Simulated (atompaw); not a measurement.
# Pseudopotential generation for germanium: PAW (atompaw), PBE

Task: generate the file, and judge it by its logarithmic derivatives, its ghosts and its cutoff.

The numbers are computed with atompaw 4.2.0.5 (PBE, scalar-relativistic, spin-unpolarised reference atom).

## Step 1: The atom and the settings

The settings as typed:

```json
{
  "element": "germanium (Ge, Z = 32)",
  "type": "PAW",
  "frozen core": "[Ar]",
  "valence charge": "14",
  "reference configuration": "3d10 4s1.5 4p2.5",
  "partial waves": "4s (bound): rc 1.55 bohr; 4s channel at 1.6 Ry: rc 1.55 bohr; 4p (bound): rc 1.55 bohr; 4p channel at 3.65 Ry: rc 1.55 bohr; 3d (bound): rc 0.90 bohr; 3d channel at -1.2 Ry: rc 1.55 bohr",
  "local potential": "bessel scheme, radius 1.35 bohr",
  "core correction": "smooth core density matched at 1.05 bohr",
  "augmentation charge": "besselshape compensation charge, radius 1.50 bohr; PAW radius 1.55 bohr; waves and projectors: custom rrkj gramschmidtortho"
}
```

An earlier all-electron run gives the scale for the radii.

All-electron outer shells of the reference configuration (PBE, scalar-relativistic, ld1.x):

```tsv
shell	level (eV)	outermost node (bohr)	outermost maximum (bohr)
3s	-169.40	0.26	0.54
3p	-116.53	0.23	0.54
3d	-30.20	–	0.50
4s	-12.22	0.77	1.73
4p	-4.25	0.82	2.19
```

## Step 2: The generation run

File Ge.input:

```
Ge 32
GGA-PBE scalarrelativistic loggrid 1500 logderivrange -4 5 226
4 4 3 0 0 0
4 0 1.5
4 1 2.5
0 0 0
c
c
c
v
c
c
v
v
2
1.55 1.50 1.35 1.05
y
1.6
n
y
3.65
n
y
-1.2
n
custom rrkj gramschmidtortho besselshape
bessel
1.55
1.55
1.55
1.55
0.90
1.55
PWSCFOUT
UPFDX 0.0125d0 UPFXMIN -7.d0 UPFZMESH 32.d0
END
```

The run is started by

```sh
$ atompaw < Ge.input > Ge.log
```

What the program wrote to the file Ge (summary file):

```text
 Completed calculations for Ge (AE)

 Exchange-correlation type: GGA, Perdew-Burke-Ernzerhof

 Radial integration grid is logarithmic 
 r0 =   2.6318935E-04 h =   8.4220592E-03   n =      1500 rmax =   8.0000000E+01

 Scalar relativistic calculation

 AEatom converged in  44 iterations
   nz     =  32.00
   delta  =       9.057413934300E-17

 All Electron Orbital energies:         
  n  l      occupancy      energy
  1  0      2.0000000E+00 -8.0569937E+02
  2  0      2.0000000E+00 -1.0089017E+02
  3  0      2.0000000E+00 -1.2451022E+01
  4  0      1.5000000E+00 -8.9841142E-01
  2  1      6.0000000E+00 -8.8168834E+01
  3  1      6.0000000E+00 -8.5649357E+00
  4  1      2.5000000E+00 -3.1227685E-01
  3  2      1.0000000E+01 -2.2194818E+00

 Total energy
   Total                    :    -4197.37585039609894

 ---
 Completed calculations for Ge (SC)

 Exchange-correlation type: GGA, Perdew-Burke-Ernzerhof

 Radial integration grid is logarithmic 
 r0 =   2.6318935E-04 h =   8.4220592E-03   n =      1500 rmax =   8.0000000E+01

 Scalar relativistic calculation

 SCatom converged in   1 iterations
   nz     =  32.00
   delta  =       5.365669782499E-18

 Valence Electron Orbital energies:         
  n  l      occupancy      energy
   4  0      1.5000000E+00 -8.9841142E-01
   4  1      2.5000000E+00 -3.1227685E-01
   3  2      1.0000000E+01 -2.2194818E+00

 Total energy
   Total                    :    -4197.37585039582518
   Valence                  :     -314.91387915028417

 PAW parameters: 
       lmax =            2
         rc =    1.5532302349733869     
        irc =         1032
   rc_shape =    1.5017674921216764     
    rc_vloc =    1.3573841032319487     
    rc_core =    1.0542629337896881     
   Vloc: truncated form - Vps(r)=A.sin(qr)/r for r<rc
   Projector type: RRKJ pseudization + Gram-Schmidt ortho.
   Bessel compensation charge shape zeroed at   1.5018E+00

 Number of basis functions     6
 No.   n  nodes  l      Energy         Cp coeff         Occ
  1    4    3    0   -0.8984114E+00  0.1000000E+01  0.1500000E+01
  2  999    4    0    0.1600000E+01  0.1524700E-01  0.0000000E+00
  3    4    2    1   -0.3122768E+00  0.1000000E+01  0.2500000E+01
  4  999    3    1    0.3650000E+01  0.3998650E-01  0.0000000E+00
  5    3    0    2   -0.2219482E+01  0.1000000E+01  0.1000000E+02
  6  999    1    2   -0.1200000E+01  0.1357806E+00  0.0000000E+00

 Eigenvalues of overlap operator (in the basis of projectors):
    1        5.04808508E-01
    2        1.15822685E+00
    3        1.18800550E+00
    4        4.15819555E+00
    5        8.90735489E+00
    6        1.43465167E+01

 Orbital leakage outside PAW augmentation regions
   orb  is_core?  %out_of_sphere
   1 0    T           0.00
   2 0    T           0.00
   3 0    T           0.22
   4 0    F          74.63
   2 1    T           0.00
   3 1    T           0.56
   4 1    F          89.30
   3 2    F           4.11

 Summary of PAW energies
   Total valence energy     :   -314.91389167725981
   Smooth energy            :    150.66451935167913
   One center               :   -465.57841102893894
   Smooth kinetic           :    128.50294108390406
   Vloc energy              :     24.73783915822792
   Smooth exch-corr         :    -25.49996501036094
   One-center xc            :   -133.43345634766703
```

Wall time 14 s (1 thread of Intel Xeon Platinum 8259CL at 2.50GHz, shared host).

All-electron and pseudo partial waves u(r) = r·R(r), from the program's wave files:

```
r (bohr)    4s AE   4s PS   3d AE   3d PS
   0.060  -0.0023  0.0132  0.0522  0.0037
   0.119   0.1988  0.0267  0.2366  0.0280
   0.179   0.1790  0.0414  0.4858  0.0893
   0.238   0.0329  0.0573  0.7192  0.1919
   0.298  -0.1348  0.0755  0.9085  0.3351
   0.358  -0.2637  0.0959  1.0400  0.5031
   0.417  -0.3340  0.1185  1.1166  0.6723
   0.477  -0.3500  0.1441  1.1499  0.8265
   0.537  -0.3209  0.1726  1.1487  0.9441
   0.596  -0.2605  0.2032  1.1236  1.0135
   0.656  -0.1782  0.2371  1.0819  1.0358
   0.715  -0.0860  0.2726  1.0308  1.0177
   0.775   0.0125  0.3109  0.9730  0.9719
   0.835   0.1105  0.3507  0.9125  0.9129
   0.894   0.2031  0.3911  0.8526  0.8526
   0.954   0.2912  0.4326  0.7926  0.7926
   1.013   0.3705  0.4735  0.7356  0.7356
   1.073   0.4430  0.5143  0.6802  0.6802
   1.133   0.5070  0.5539  0.6277  0.6277
   1.192   0.5619  0.5908  0.5791  0.5791
   1.252   0.6096  0.6259  0.5329  0.5329
   1.312   0.6497  0.6577  0.4899  0.4899
   1.371   0.6821  0.6854  0.4507  0.4507
   1.431   0.7086  0.7096  0.4137  0.4137
   1.490   0.7288  0.7290  0.3801  0.3801
   1.550   0.7440  0.7440  0.3486  0.3486
```

## Step 3: Does it scatter like the atom?

Taken from the files of the generation run. The phase is arctan(r·u′/u) with u = r·R, unwrapped, with energies in Ry. A pole is an energy at which the radial function vanishes at the test radius. The pseudo phase is shifted by a multiple of π to meet the all-electron one at the reference energy. Levels narrower than the energy grid can be missing from the poles. The last column is the largest difference on the grid between −1 and +1 Ry.

```tsv
channel	radius (bohr)	reference (Ry)	poles AE	poles PS	window around the reference with phases within 0.05 rad (Ry)	largest difference near zero (rad)
s	1.55	-0.90	none	none	the whole range	0.000
p	1.55	-0.31	none	none	the whole range	0.002
d	1.55	-2.22	-1.79	-1.79, -0.10	below -0.3	3.100
```

Phases (rad) along the scan:

```
E (Ry)    d AE    d PS    p AE    p PS
 -4.00   1.188   1.182   1.244   1.237
 -3.52   1.118   1.112   1.220   1.214
 -3.04   0.955   0.949   1.192   1.188
 -2.56   0.150   0.144   1.159   1.156
 -2.08  -1.365  -1.365   1.118   1.116
 -1.60  -1.642  -1.642   1.067   1.065
 -1.12  -1.743  -1.743   1.000   0.999
 -0.64  -1.804  -1.807   0.911   0.911
 -0.16  -1.853  -2.163   0.787   0.787
  0.32  -1.899  -4.999   0.610   0.609
  0.80  -1.948  -5.044   0.355   0.353
  1.28  -2.004  -5.085   0.015   0.011
  1.76  -2.072  -5.128  -0.358  -0.362
  2.24  -2.161  -5.176  -0.677  -0.680
  2.72  -2.284  -5.233  -0.908  -0.910
  3.20  -2.459  -5.301  -1.069  -1.069
  3.68  -2.717  -5.386  -1.182  -1.182
  4.16  -3.073  -5.493  -1.265  -1.265
  4.64  -3.473  -5.632  -1.327  -1.329
```

## Step 4: Cutoff and ghost test in a Bessel basis

A separate test, outside the generator: the pseudo-atom's Hamiltonian at the reference potential is diagonalised in spherical Bessel functions j_l(qr) that vanish at 20 bohr, with q² up to the cutoff.

All-electron valence levels (Ry): 4s -0.8984, 4p -0.3123, 3d -2.2195. The lowest levels of each channel (Ry) by cutoff; the last column sums, over occupied levels, occupation times the distance from the level at 400 Ry. A positive value at high cutoff is not a bound level.

```
cutoff (Ry)     s #1     p #1     d #1    f #1  Σ f·Δε (mRy)
          8  -0.8693  -0.3039   0.0510  0.1085       22769.9
         18  -0.8980  -0.3109   0.0480  0.1085       22679.4
         35  -0.8984  -0.3122  -0.6557  0.1085       15638.5
         55  -0.8984  -0.3123  -2.0320  0.1085        1874.9
         90  -0.8985  -0.3123  -2.1740  0.1085         455.6
        140  -0.8985  -0.3123  -2.2174  0.1085          20.7
        200  -0.8985  -0.3123  -2.2190  0.1085           4.9
        230  -0.8985  -0.3123  -2.2193  0.1085           1.8
        300  -0.8985  -0.3123  -2.2194  0.1085           0.8
        400  -0.8985  -0.3123  -2.2195  0.1085           0.0
```

The sum stays within 10 mRy from 200 Ry and within 1 mRy from 300 Ry. The sum leaves out empty levels, which can need more. Ghost test: no level below the all-electron spectrum of its channel (s, p, d, f tested).

## Step 5: Results

| quantity | value |
| --- | --- |
| cutoffs for 10 and 1 mRy, occupied levels | 200 Ry and 300 Ry |
| bound ghosts | none below the valence levels; a pole at negative energy in d is suspect |
| largest phase difference near zero energy, channels read | 3.100 rad |
| lowest eigenvalue of the overlap (Bessel basis) | 0.495 (s) |
| share of valence orbitals outside the PAW sphere | 4s 75 %, 4p 89 %, 3d 4 % |
| UPF file | written |

What this shows: The potential is very hard: the looser tolerance needs 200 Ry. The slowest occupied level is 3d: taken alone it needs 200 Ry to come within 1 mRy, against 21 Ry for 4p. The ghost test, which looks below the valence levels, finds nothing, but the pseudo curve has an extra pole at negative energy (d at -0.10 Ry): a spurious bound state among the atom's levels is likely, and the file can't be cleared. Near zero energy the largest phase difference among the channels read is 3.10 rad, in the d channel. A step near π is an extra or missing state, not a misfit of shape. The pseudo curves have a pole with no partner nearby in the atom's: d at -0.10 Ry. These are tests on the free atom; a crystal test is still owed.
